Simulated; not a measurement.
# ErSbRh3: a trial structure relaxed, part 2 of 2

The task: take a trial cell of ErSbRh3 to zero force and stress.

DFT PBE, scalar-relativistic, plane waves, PAW; 4f electrons in the core of a trivalent norm-conserving potential.

## (4) Spin check on a coarse mesh

input.yaml

```yaml
crystal:
  lattice:
    - [4.818070324, 0.0, 0.0]
    - [0.0, 4.818070324, 0.0]
    - [0.0, 0.0, 4.818070324]
  atoms:
    - { symbol: Er, position: [0.5, 0.5, 0.5] }
    - { symbol: Sb, position: [0.0, 0.0, 0.0] }
    - { symbol: Rh, position: [0.0, 0.5, 0.5], spin: 1.0 }
    - { symbol: Rh, position: [0.5, 0.0, 0.5], spin: 1.0 }
    - { symbol: Rh, position: [0.5, 0.5, 0.0], spin: 1.0 }
basis:
  ecutwfc: 770
kpoints:
  mp_grid: { grid: [4, 4, 4] }
hamiltonian:
  xc: pbe
  pseudopotentials:
    kind: paw
    paw: { Er: "pseudopotentials/pbe/nc/lanthanide_3plus/Er.nc.paw" }
scf:
  occupations: { method: gaussian, width: 0.1 }
  lower_state_search: "off"
output:
  forces: true
  stress: true
  eigenvalues: true
  populations: true
magnetization:
  spin_polarized: true
```

On the command line:

```sh
$ dft run input.yaml --threads 1 --pin off --max-ram 2560MiB --backend cpu --events-out ev --progress --plain --runs-dir out
```

Log (excerpt; [...] marks lines left out):

```text
[...]
SCF converged after 20 iterations
Magnetization: -0.0000 μB (38.5000 up, 38.5000 down)
Absolute magnetization: 0.0000 μB (∫|ρ↑−ρ↓|, with the PAW one-centre terms)
Spin contamination: 0.0000 ħ² per cell (⟨S²⟩ above its minimum at these occupations)
Per-site moments (μB) at R_I (Å): [(-6.533152461006107e-7, 0.993727004325), (-5.686598742844663e-7, 1.405342206812802), (-4.042220462474172e-7, 0.993727004325), (-4.042220462309327e-7, 0.993727004325), (-4.042220461174153e-7, 0.993727004325)]
Free energy (F): -26917.218125 eV
[...]
E sigma→0 (E₀):  -26917.197662 eV
Entropy (-TS):   -0.040926 eV (-8.185 meV/atom)
Fermi energy:    12.526223 eV
[...]
--- Forces (eV/Å), atoms counted from 1 ---
  atom   1  Er    -0.00000000    -0.00000000     0.00000000
  atom   2  Sb    -0.00000000     0.00000000     0.00000000
  atom   3  Rh     0.00000000     0.00000000     0.00000000
  atom   4  Rh     0.00000000    -0.00000000    -0.00000000
  atom   5  Rh     0.00000000    -0.00000000     0.00000000
[...]
--- Stress (GPa, compression-positive) ---
       -0.067372      -0.000000       0.000000
       -0.000000      -0.067372       0.000000
        0.000000       0.000000      -0.067372
  P = ⅓ Tr σ = -0.0674 GPa (-0.674 kbar)
--- Band table (eV; the first three rows and the last of 20) ---
[...]
--- Löwdin populations: 5 sites ---
  site symbol       q [e]    m [muB]
     0     Er     11.1112    -0.0000
     1     Sb     14.7234    -0.0000
     2     Rh     16.9898    -0.0000
     3     Rh     16.9898    -0.0000
     4     Rh     16.9898    -0.0000
  spilling = 0.002547 (of n_electrons = 77.000000)
```

Run time: 34 s. Hardware: 1 thread of Arm Neoverse V1, shared host; peak memory 0.61 GiB.

By site:

| atom | Löwdin electrons |
| --- | --- |
| Er1 | 11.11 |
| Sb2 | 14.72 |
| Rh3 | 16.99 |
| Rh4 | 16.99 |
| Rh5 | 16.99 |

The Löwdin counts miss 0.20 of the 77 electrons, which the atomic orbitals do not span, so they are no charges.

The same cell is solved with trial moments on Rh. The largest site moment that stays is 0.00 μB and the cell's total 0.00 μB. The workflow keeps spin only above 0.25 μB on a site, so the next run goes without spin.

## (5) Final relaxation

The end of the coarse run is made exact in the group found at a tolerance of 0.06 Å and reduced to its primitive cell.

input.yaml

```yaml
crystal:
  lattice:
    - [4.818070324, 0.0, 0.0]
    - [0.0, 4.818070324, 0.0]
    - [0.0, 0.0, 4.818070324]
  atoms:
    - { symbol: Er, position: [0.5, 0.5, 0.5] }
    - { symbol: Sb, position: [0.0, 0.0, 0.0] }
    - { symbol: Rh, position: [0.0, 0.5, 0.5] }
    - { symbol: Rh, position: [0.5, 0.0, 0.5] }
    - { symbol: Rh, position: [0.5, 0.5, 0.0] }
basis:
  ecutwfc: 770
kpoints:
  mp_grid: { grid: [8, 8, 8] }
hamiltonian:
  xc: pbe
  pseudopotentials:
    kind: paw
    paw: { Er: "pseudopotentials/pbe/nc/lanthanide_3plus/Er.nc.paw" }
scf:
  occupations: { method: gaussian, width: 0.1 }
output:
  forces: true
  stress: true
  eigenvalues: true
  write_density: true
  write_potential: true
  elf: true
  volumetric_format: npy
relax:
  adjacent_minimum: "off"
  f_tol: 0.01
  max_steps: 80
  cell: { stress_tol: 0.05 }
```

On the command line:

```sh
$ dft run input.yaml --threads 1 --pin off --max-ram 2560MiB --backend cpu --events-out ev --progress --plain --runs-dir out
```

Log:

```text
Warning: RAYON_NUM_THREADS=1 ignored (pool sized by the plan → 1); use --threads N
Er: read from a norm-conserving record beside PAW files; such a site has no one-centre terms, and under a hybrid no exact exchange with its core (scaled_semilocal), whatever hamiltonian.pseudopotentials.frozen_core_exchange says
[... 10 set-up lines as earlier in the session ...]
Crystal: 5 atoms, lattice volume = 111.846 Å³
Basis set: ecut = 770 eV, 5449 PW (Γ), exchange–correlation on 90×90×90 points (8 copies of the dense FFT grid, shifted against one another)
Bands: 47, of which v1, the nominal top of the filled ones, is band 39 counted from 1 (38 counted from 0)
[... 1 set-up line as earlier in the session ...]
Space group: Pm-3m (ITA 221), of the structure as read, at distance tolerance 4.8e-5 Å
k-points: 35 of 512
[... 9 set-up lines as earlier in the session ...]
SCF iter   1: F=—  HF=-26922.224147 eV  |F-HF|=—  |Δ(HF+E_count)|=         —  Δρ=1.01e-1  dr2=2.43e1  ethr=3.10e-3  ⟨swp⟩=6.2  Hψ=5940  notcnv=0
preconditioner: auto → Kerker (q_TF=auto, 2.564 Å⁻¹)  [metal: Δε(μ)=0.012 eV  Ē_g=4.826 eV  σ=0.100 eV  W_gap=0.07  n_scr=26 (ndim 8)  ℏωp=20.8 eV  f_vac=0.000  D(μ)=7.47/eV (n_scr^D=80)]
SCF iter   2: F=—  HF=-26918.355077 eV  |F-HF|=—  |Δ(HF+E_count)|=    3.87e0  Δρ=3.29e-2  dr2=4.29e0  ethr=3.10e-3  ⟨swp⟩=3.0  Hψ=2871  notcnv=0  defer=85
SCF iter   3: F=—  HF=-26917.456774 eV  |F-HF|=—  |Δ(HF+E_count)|=   8.98e-1  Δρ=1.41e-2  dr2=9.09e-1  ethr=3.10e-3  ⟨swp⟩=3.1  Hψ=2578  notcnv=0  defer=91
SCF iter   4: F=—  HF=-26917.238629 eV  |F-HF|=—  |Δ(HF+E_count)|=   2.18e-1  Δρ=3.54e-3  dr2=1.48e-2  ethr=1.18e-3  ⟨swp⟩=4.0  Hψ=2518  notcnv=0  defer=92
SCF iter   5: F=—  HF=-26917.238871 eV  |F-HF|=—  |Δ(HF+E_count)|=   2.42e-4  Δρ=9.57e-4  dr2=1.44e-3  ethr=1.93e-5  ⟨swp⟩=1.9  Hψ=2148  notcnv=0  defer=90
SCF iter   6: F=—  HF=-26917.238854 eV  |F-HF|=—  |Δ(HF+E_count)|=   1.70e-5  Δρ=3.68e-4  dr2=2.16e-4  ethr=1.87e-6  ⟨swp⟩=2.2  Hψ=2035  notcnv=0  defer=90
SCF iter   7: F=—  HF=-26917.238850 eV  |F-HF|=—  |Δ(HF+E_count)|=   4.15e-6  Δρ=1.48e-4  dr2=2.67e-5  ethr=2.80e-7  ⟨swp⟩=2.3  Hψ=2179  notcnv=0  defer=90
SCF iter   8: F=—  HF=-26917.238780 eV  |F-HF|=—  |Δ(HF+E_count)|=   6.97e-5  Δρ=3.76e-5  dr2=1.21e-6  ethr=3.46e-8  ⟨swp⟩=2.0  Hψ=2370  notcnv=0  defer=90
SCF iter   9: F=—  HF=-26917.238780 eV  |F-HF|=—  |Δ(HF+E_count)|=   5.49e-7  Δρ=1.68e-5  dr2=2.59e-7  ethr=1.57e-9  ⟨swp⟩=2.0  Hψ=2398  notcnv=0  defer=90
SCF iter  10: F=-26917.238780 eV  HF=-26917.238780 eV  |F-HF|=9.10e-9  |Δ(HF+E_count)|=   1.70e-8  Δρ=5.55e-6  dr2=1.88e-8  ethr=1.30e-10  ⟨swp⟩=17.3  Hψ=12610  notcnv=0
SCF 1 converged in 10 iterations: F = -26917.238780 eV  dr2 = 1.88e-8
relax step   1: F+E_penalty+E_count = -26917.23877958 eV  Δ(F+E_penalty+E_count) = +0.000e0 eV  max|allowed force component| = 4.805e-28 eV/Å  Δτ_max = 0.0000 Å  P = +0.141 GPa  Ω = 111.846 Å³  (10 SCF iters, dr2 threshold 1.00e-7 eV, accepted)
Crystal: 5 atoms, lattice volume = 112.058 Å³
[... 2 set-up lines as earlier in the session ...]
iter 1 solved again at ethr=1.16e-7 eV; its pass at ethr=3.10e-3 eV (dr2=8.96e-5 eV) is discarded
SCF iter   1: F=—  HF=-26917.238969 eV  |F-HF|=—  |Δ(HF+E_count)|=         —  Δρ=1.63e-4  dr2=8.95e-5  ethr=1.16e-7  ⟨swp⟩=2.0  Hψ=6797  notcnv=0
preconditioner: auto → Kerker (q_TF=auto, 2.563 Å⁻¹)  [metal: Δε(μ)=0.009 eV  Ē_g=5.236 eV  σ=0.100 eV  W_gap=0.05  n_scr=26 (ndim 8)  ℏωp=20.8 eV  f_vac=0.000  D(μ)=8.31/eV (n_scr^D=80)]
SCF iter   2: F=—  HF=-26917.238962 eV  |F-HF|=—  |Δ(HF+E_count)|=   7.26e-6  Δρ=8.87e-5  dr2=3.66e-5  ethr=1.16e-7  ⟨swp⟩=1.4  Hψ=1674  notcnv=0
SCF iter   3: F=—  HF=-26917.238868 eV  |F-HF|=—  |Δ(HF+E_count)|=   9.33e-5  Δρ=2.79e-5  dr2=3.34e-6  ethr=4.75e-8  ⟨swp⟩=1.9  Hψ=1895  notcnv=0
SCF iter   4: F=—  HF=-26917.238868 eV  |F-HF|=—  |Δ(HF+E_count)|=   7.02e-7  Δρ=6.43e-6  dr2=9.55e-8  ethr=4.33e-9  ⟨swp⟩=2.0  Hψ=2010  notcnv=0
iter 5 did not close the SCF: its close was put off for the readings that it lacked (scf_convergence_deferred on its scf_iter line)
SCF iter   5: F=-26917.238868 eV  HF=-26917.238868 eV  |F-HF|=3.13e-10  |Δ(HF+E_count)|=   2.28e-9  Δρ=2.24e-6  dr2=7.41e-9  ethr=1.24e-10  ⟨swp⟩=2.0  Hψ=1996  notcnv=0
SCF iter   6: F=-26917.238868 eV  HF=-26917.238868 eV  |F-HF|=3.35e-10  |Δ(HF+E_count)|=   1.16e-9  Δρ=9.72e-7  dr2=1.40e-9  ethr=9.63e-12  ⟨swp⟩=6.1  Hψ=9972  notcnv=0
SCF 2 converged in 6 iterations: F = -26917.238868 eV  dr2 = 1.40e-9
relax step   2: F+E_penalty+E_count = -26917.23886772 eV  Δ(F+E_penalty+E_count) = -8.813e-5 eV  max|allowed force component| = 2.316e-28 eV/Å  Δτ_max = 0.0000 Å  P = +0.001 GPa  Ω = 112.058 Å³  energy of the carried Pulay correction = -5.633e-6 eV  (6 SCF iters, dr2 threshold 4.98e-8 eV, accepted)
[... 1 set-up line as earlier in the session ...]
iter 1 solved again at ethr=4.63e-7 eV; its pass at ethr=3.10e-3 eV (dr2=3.57e-4 eV) is discarded
SCF iter   1: F=—  HF=-26917.238950 eV  |F-HF|=—  |Δ(HF+E_count)|=         —  Δρ=2.72e-6  dr2=3.98e-9  ethr=4.63e-7  ⟨swp⟩=3.0  Hψ=10290  notcnv=0
eigensolver tolerance schedule: the retry pair's looser diagonalisation over-reported the residual by 89581.17 of it (diagonalisation noise at an unbounded share of the residual, at the tolerance the schedule requests for it); recorded, not acted on — ethr = c·dr2/N_el stays at c = 1.0e-1
preconditioner: auto → Kerker (q_TF=auto, 2.563 Å⁻¹)  [metal: Δε(μ)=0.008 eV  Ē_g=5.235 eV  σ=0.100 eV  W_gap=0.04  n_scr=26 (ndim 8)  ℏωp=20.8 eV  f_vac=0.000  D(μ)=8.32/eV (n_scr^D=80)]
SCF iter   2: F=—  HF=-26917.238873 eV  |F-HF|=—  |Δ(HF+E_count)|=   7.65e-5  Δρ=1.36e-6  dr2=1.57e-9  ethr=5.17e-12  ⟨swp⟩=4.0  Hψ=4942  notcnv=0
SCF iter   3: F=—  HF=-26917.238873 eV  |F-HF|=—  |Δ(HF+E_count)|=  6.91e-11  Δρ=9.02e-7  dr2=8.19e-10  ethr=2.04e-12  ⟨swp⟩=1.0  Hψ=1645  notcnv=0
SCF iter   4: F=—  HF=-26917.238873 eV  |F-HF|=—  |Δ(HF+E_count)|=  1.46e-11  Δρ=2.36e-7  dr2=6.48e-11  ethr=1.06e-12  ⟨swp⟩=2.0  Hψ=2231  notcnv=0
iter 5 did not close the SCF: its close was put off for the readings that it lacked (scf_convergence_deferred on its scf_iter line)
SCF iter   5: F=-26917.238873 eV  HF=-26917.238873 eV  |F-HF|=1.46e-11  |Δ(HF+E_count)|=  7.28e-12  Δρ=2.12e-7  dr2=2.98e-11  ethr=1.00e-12  ⟨swp⟩=1.0  Hψ=1645  notcnv=0
iter 6 did not close the SCF: its close was put off for the readings that it lacked (scf_convergence_deferred on its scf_iter line)
SCF iter   6: F=-26917.238873 eV  HF=-26917.238873 eV  |F-HF|=7.28e-12  |Δ(HF+E_count)|=    0.00e0  Δρ=1.29e-7  dr2=1.16e-11  ethr=1.00e-12  ⟨swp⟩=1.0  Hψ=1645  notcnv=0
iter 7 did not close the SCF: its close was put off for the readings that it lacked (scf_convergence_deferred on its scf_iter line)
SCF iter   7: F=-26917.238873 eV  HF=-26917.238873 eV  |F-HF|=7.28e-12  |Δ(HF+E_count)|=  7.28e-12  Δρ=5.58e-8  dr2=2.82e-12  ethr=1.00e-12  ⟨swp⟩=1.0  Hψ=1645  notcnv=0
iter 8 did not close the SCF: its close was put off for the readings that it lacked (scf_convergence_deferred on its scf_iter line)
SCF iter   8: F=-26917.238873 eV  HF=-26917.238873 eV  |F-HF|=1.09e-11  |Δ(HF+E_count)|=  7.28e-12  Δρ=1.26e-8  dr2=1.34e-13  ethr=1.00e-12  ⟨swp⟩=1.0  Hψ=1645  notcnv=0
SCF iter   9: F=-26917.238873 eV  HF=-26917.238873 eV  |F-HF|=7.28e-12  |Δ(HF+E_count)|=    0.00e0  Δρ=3.89e-9  dr2=1.38e-14  ethr=1.00e-12  ⟨swp⟩=3.8  Hψ=5592  notcnv=0
SCF 3 converged in 9 iterations: F = -26917.238873 eV  dr2 = 1.38e-14
relax step   3: F+E_penalty+E_count = -26917.23887313 eV  Δ(F+E_penalty+E_count) = -5.412e-6 eV  max|allowed force component| = 1.963e-28 eV/Å  Δτ_max = 0.0000 Å  P = +0.001 GPa  Ω = 112.058 Å³  stress off target by 8.71e-4 GPa  SCF on the basis re-selected at this cell (its energy is not comparable with the rows above)  (9 SCF iters)
basis re-selected at this cell: Δ(F+E_penalty+E_count) = -5.412e-6 eV, ΔP = +0.000 GPa vs the last step (what re-selecting the basis moved, of the pressure what is left beyond the Pulay correction that the steps carried, after the strain that the cell walked since its last selection, with what the two solves' SCF thresholds leave and, on support functions, any second-order correction that the steps lacked; it is no measure of the basis error at this ecutwfc). This SCF's stress stands 8.71e-4 GPa from its target on what of the cell is left free (relax.cell.stress_tol is 5.00e-2 GPa) and its largest allowed force component is 1.96e-28 eV/Å (relax.f_tol is 1.00e-2 eV/Å): within both
SCF converged after 9 iterations
Free energy (F): -26917.238873 eV
Harris-Foulkes:  -26917.238873 eV  (|F-HF|=7.28e-12)
Internal energy: -26917.197268 eV  (E = F + TS)
E sigma→0 (E₀):  -26917.218071 eV
Entropy (-TS):   -0.041605 eV (-8.321 meV/atom)
Fermi energy:    12.495154 eV
--- Per-component energies (eV) ---
  E_band       = -923.937297
  E_kinetic    = 2252.191092
  E_local      = -9068.821453  (includes V_loc(G=0)·N_el)
  E_nonlocal   = 1440.162986
  E_hartree    = 3456.206049
  E_xc         = -1115.990062
  E_vxc        = -1136.852137  (∫ρ·V_xc dr)
  E_paw        = -15345.798411  (= ΣΔE_a)
  E_vpaw       = -1323.029987  (= ΣTr[D̂ρ^β])
  E_aug_tail   = 0.000106  (compensation charges beyond the density's cutoff)
  E_ewald      = -8535.147576
  E_smearing   = -0.041605  (= −TS)
  E_closure    = 0.000000  (closes the sum)
  Σ components = -26917.238873   (vs F -26917.238873, Δ=0.00e0)
--- Forces (eV/Å), atoms counted from 1 ---
  atom   1  Er    -0.00000000     0.00000000     0.00000000
  atom   2  Sb     0.00000000     0.00000000    -0.00000000
  atom   3  Rh     0.00000000    -0.00000000     0.00000000
  atom   4  Rh     0.00000000    -0.00000000     0.00000000
  atom   5  Rh    -0.00000000     0.00000000     0.00000000
  max |Σ_I F_I| component: 1.60e-28 eV/Å
--- Stress (GPa, compression-positive) ---
        0.000871       0.000000       0.000000
       -0.000000       0.000871       0.000000
        0.000000       0.000000       0.000871
  P = ⅓ Tr σ = 0.0009 GPa (0.009 kbar)
--- Band table (eV; the first three rows and the last of 35) ---
  k-point 0: bands = ["-64.7657", "-64.7604", "-64.7604", "-36.6640", "-33.0548", "-33.0548", "-33.0548", "-32.6204", "-32.6204", "-32.6204", "-32.6160", "-32.6160", "-32.6160", "-16.7632", "-16.7632", "-16.7620", "-16.7620", "-16.7620", "-10.7492", "-10.7492", "-10.7492", "3.2238", "8.8297", "8.8297", "8.8297", "9.2262", "9.2262", "9.2695", "10.4748", "10.4748", "11.5422", "11.5422", "11.5422", "11.6222", "11.6222", "11.6222", "11.7947", "12.1844", "12.1844", "12.1844", "12.5460", "15.1872", "15.1872", "18.6424", "18.6424", "18.6424", "19.9169"]
  k-point 1: bands = ["-64.7655", "-64.7605", "-64.7604", "-36.6726", "-33.0547", "-33.0547", "-33.0405", "-32.6206", "-32.6203", "-32.6203", "-32.6162", "-32.6162", "-32.6160", "-16.7632", "-16.7631", "-16.7620", "-16.7620", "-16.7620", "-10.7922", "-10.7507", "-10.7507", "3.2759", "8.8440", "8.8982", "8.8982", "9.1828", "9.2348", "9.4888", "10.2225", "10.5423", "11.1265", "11.1656", "11.1656", "11.5980", "11.9088", "11.9088", "12.1845", "12.3204", "12.3204", "12.4923", "12.5122", "15.1895", "15.3491", "18.4143", "18.4143", "18.4192", "19.1927"]
  k-point 2: bands = ["-64.7650", "-64.7609", "-64.7604", "-36.6932", "-33.0544", "-33.0544", "-33.0062", "-32.6212", "-32.6200", "-32.6200", "-32.6168", "-32.6168", "-32.6161", "-16.7632", "-16.7628", "-16.7620", "-16.7620", "-16.7620", "-10.8946", "-10.7545", "-10.7545", "3.4100", "8.8152", "8.8795", "9.0719", "9.0719", "9.2541", "9.7277", "10.3261", "10.7335", "10.9044", "10.9044", "11.1601", "11.5385", "11.7428", "11.7428", "12.1848", "12.3345", "12.8928", "12.8928", "12.9978", "15.1980", "15.9178", "17.7745", "17.8136", "17.8136", "18.4266"]
  k-point 34: bands = ["-64.7617", "-64.7617", "-64.7617", "-36.8319", "-33.0214", "-33.0214", "-32.8363", "-32.6355", "-32.6355", "-32.6355", "-32.6029", "-32.6029", "-32.6029", "-16.7623", "-16.7623", "-16.7623", "-16.7620", "-16.7620", "-11.0572", "-11.0572", "-11.0572", "3.8818", "10.0330", "10.0330", "10.0330", "10.1428", "10.1428", "10.1428", "10.8698", "10.8698", "10.8698", "11.6347", "11.7750", "11.7750", "11.7750", "11.9323", "11.9323", "12.3041", "12.3041", "12.3041", "13.6979", "14.9754", "14.9754", "14.9754", "15.9450", "15.9450", "15.9450"]
--- Relaxed structure (2 steps of the walk, 2 accepted, 1 SCFs on fresh bases) ---
  F+E_penalty+E_count = -26917.23887313 eV   max|allowed force component| = 1.963e-28 eV/Å   (the final SCF, on the basis selected at the relaxed cell)
  cell:  # Å, volume = 112.0577 Å³
    - [4.821112841222897, 1.4043239177823593e-35, -3.209883240645393e-35]
    - [1.4043239177823593e-35, 4.821112841222897, -4.012354050806741e-36]
    - [-2.4074124304840445e-35, -4.012354050806741e-36, 4.821112841222897]
  atoms:
    - { symbol: Er, position: [0.5000000000000001, 0.5000000000000001, 0.5000000000000001] }
    - { symbol: Sb, position: [9.160491979335035e-36, 1.4989895966184608e-36, -1.9986527954912805e-36] }
    - { symbol: Rh, position: [-9.993263977456403e-36, 0.5000000000000001, 0.5000000000000001] }
    - { symbol: Rh, position: [0.5000000000000001, -6.828730384595207e-36, 0.5000000000000001] }
    - { symbol: Rh, position: [0.5000000000000001, 0.5000000000000001, -7.828056782340849e-36] }
```

Run time: 89 s. Hardware: 1 thread of Arm Neoverse V1, shared host; peak memory 0.65 GiB.

Relaxation path:

| step | energy from step 1 (eV/cell) | largest force component (eV/Å) | pressure (GPa) | volume (Å³) |
| --- | --- | --- | --- | --- |
| 1 | 0.0000 | 0.0000 | 0.14 | 111.85 |
| 2 | -0.0001 | 0.0000 | 0.00 | 112.06 |
| 3 | -0.0001 | 0.0000 | 0.00 | 112.06 |

Step 1 is the start. Step 3 repeats the geometry before it on a plane-wave basis chosen anew for that cell, so its energy need not be comparable with the rows above.

|  | before | after | change |
| --- | --- | --- | --- |
| a (Å) | 4.818 | 4.821 | +0.1 % |
| b (Å) | 4.818 | 4.821 | +0.1 % |
| c (Å) | 4.818 | 4.821 | +0.1 % |
| volume (Å³/atom) | 22.37 | 22.41 | +0.2 % |
| shortest distance (Å) | 2.409 | 2.411 | +0.1 % |
| space group (0.01 Å) | Pm-3m | Pm-3m | same |

The run keeps the 48 symmetry operations of the start, so it could not have lowered the symmetry.

Density in a lattice plane of the grid's cell (edges 4.82 and 4.82 Å, at 0.500 of the third edge), which holds Er and Rh.

Values in e/Å³, 12 rows by 12 columns:
```
 0.05  0.05  0.08  0.22  1.21  5.49  8.76  5.49  1.21  0.22  0.08  0.05
 0.09  0.08  0.10  0.16  0.43  1.26  2.06  1.26  0.43  0.16  0.10  0.08
 0.27  0.22  0.16  0.16  0.24  0.44  0.58  0.44  0.24  0.16  0.16  0.22
 2.04  1.21  0.43  0.24  0.37  1.03  1.56  1.03  0.37  0.24  0.43  1.21
 9.11  5.49  1.26  0.44  1.03  2.86  3.02  2.86  1.03  0.44  1.26  5.49
14.38  8.76  2.06  0.58  1.56  3.02  1.51  3.02  1.56  0.58  2.06  8.76
 9.11  5.49  1.26  0.44  1.03  2.86  3.02  2.86  1.03  0.44  1.26  5.49
 2.04  1.21  0.43  0.24  0.37  1.03  1.56  1.03  0.37  0.24  0.43  1.21
 0.27  0.22  0.16  0.16  0.24  0.44  0.58  0.44  0.24  0.16  0.16  0.22
 0.09  0.08  0.10  0.16  0.43  1.26  2.06  1.26  0.43  0.16  0.10  0.08
 0.05  0.05  0.08  0.22  1.21  5.49  8.76  5.49  1.21  0.22  0.08  0.05
 0.04  0.05  0.09  0.27  2.04  9.11 14.38  9.11  2.04  0.27  0.09  0.05
```
Columns run along the first of these edges and rows up along the second, over one cell in 12 and 12 even steps from the bottom left corner. Atoms in the plane (fractional): Er at (0.50, 0.50), Rh at (1.00, 0.50), Rh at (0.50, 1.00).

ELF in the same plane.

Values, 12 rows by 12 columns:
```
0.10 0.12 0.15 0.18 0.39 0.67 0.73 0.67 0.39 0.18 0.15 0.12
0.13 0.15 0.18 0.20 0.26 0.41 0.50 0.41 0.26 0.20 0.18 0.15
0.19 0.18 0.20 0.21 0.19 0.20 0.22 0.20 0.19 0.21 0.20 0.18
0.48 0.39 0.26 0.19 0.21 0.53 0.68 0.53 0.21 0.19 0.26 0.39
0.74 0.67 0.41 0.20 0.53 0.81 0.65 0.81 0.53 0.20 0.41 0.67
0.79 0.73 0.50 0.22 0.68 0.65 0.10 0.65 0.68 0.22 0.50 0.73
0.74 0.67 0.41 0.20 0.53 0.81 0.65 0.81 0.53 0.20 0.41 0.67
0.48 0.39 0.26 0.19 0.21 0.53 0.68 0.53 0.21 0.19 0.26 0.39
0.19 0.18 0.20 0.21 0.19 0.20 0.22 0.20 0.19 0.21 0.20 0.18
0.13 0.15 0.18 0.20 0.26 0.41 0.50 0.41 0.26 0.20 0.18 0.15
0.10 0.12 0.15 0.18 0.39 0.67 0.73 0.67 0.39 0.18 0.15 0.12
0.09 0.10 0.13 0.19 0.48 0.74 0.79 0.74 0.48 0.19 0.13 0.10
```
Columns run along the first of these edges and rows up along the second, over one cell in 12 and 12 even steps from the bottom left corner. Atoms in the plane (fractional): Er at (0.50, 0.50), Rh at (1.00, 0.50), Rh at (0.50, 1.00).

Both are smooth fields of the valence electrons: close to the nuclei they are not physical.

## (6) What came out

What follows sums up all 2 parts. Changes of volume or cell count from the first structure of part 1.

| quantity | value |
| --- | --- |
| symmetry at the end (tolerance 0.05 Å) | space group Pm-3m (No. 221) |
| conventional cell | a = 4.821 Å, b = 4.821 Å, c = 4.821 Å, α = 90.00°, β = 90.00°, γ = 90.00° |
| volume | 22.41 Å³/atom |
| energy over the elements | +0.87 eV/atom |
| gap on the mesh | none (metal) |

The space group Pm-3m (No. 221) is kept, and the volume per atom grows by 22.5 % from the first guess. The formation energy is positive, so the separate elements lie lower. No finished test with a distortion of lower symmetry is shown, so the end may be a saddle point. Spin-orbit coupling is left out for Er, Sb. The lanthanide's 4f electrons sit in the core of its potential, so it is trivalent by construction and shows no f bands or moments. Other magnetic orders were not searched.

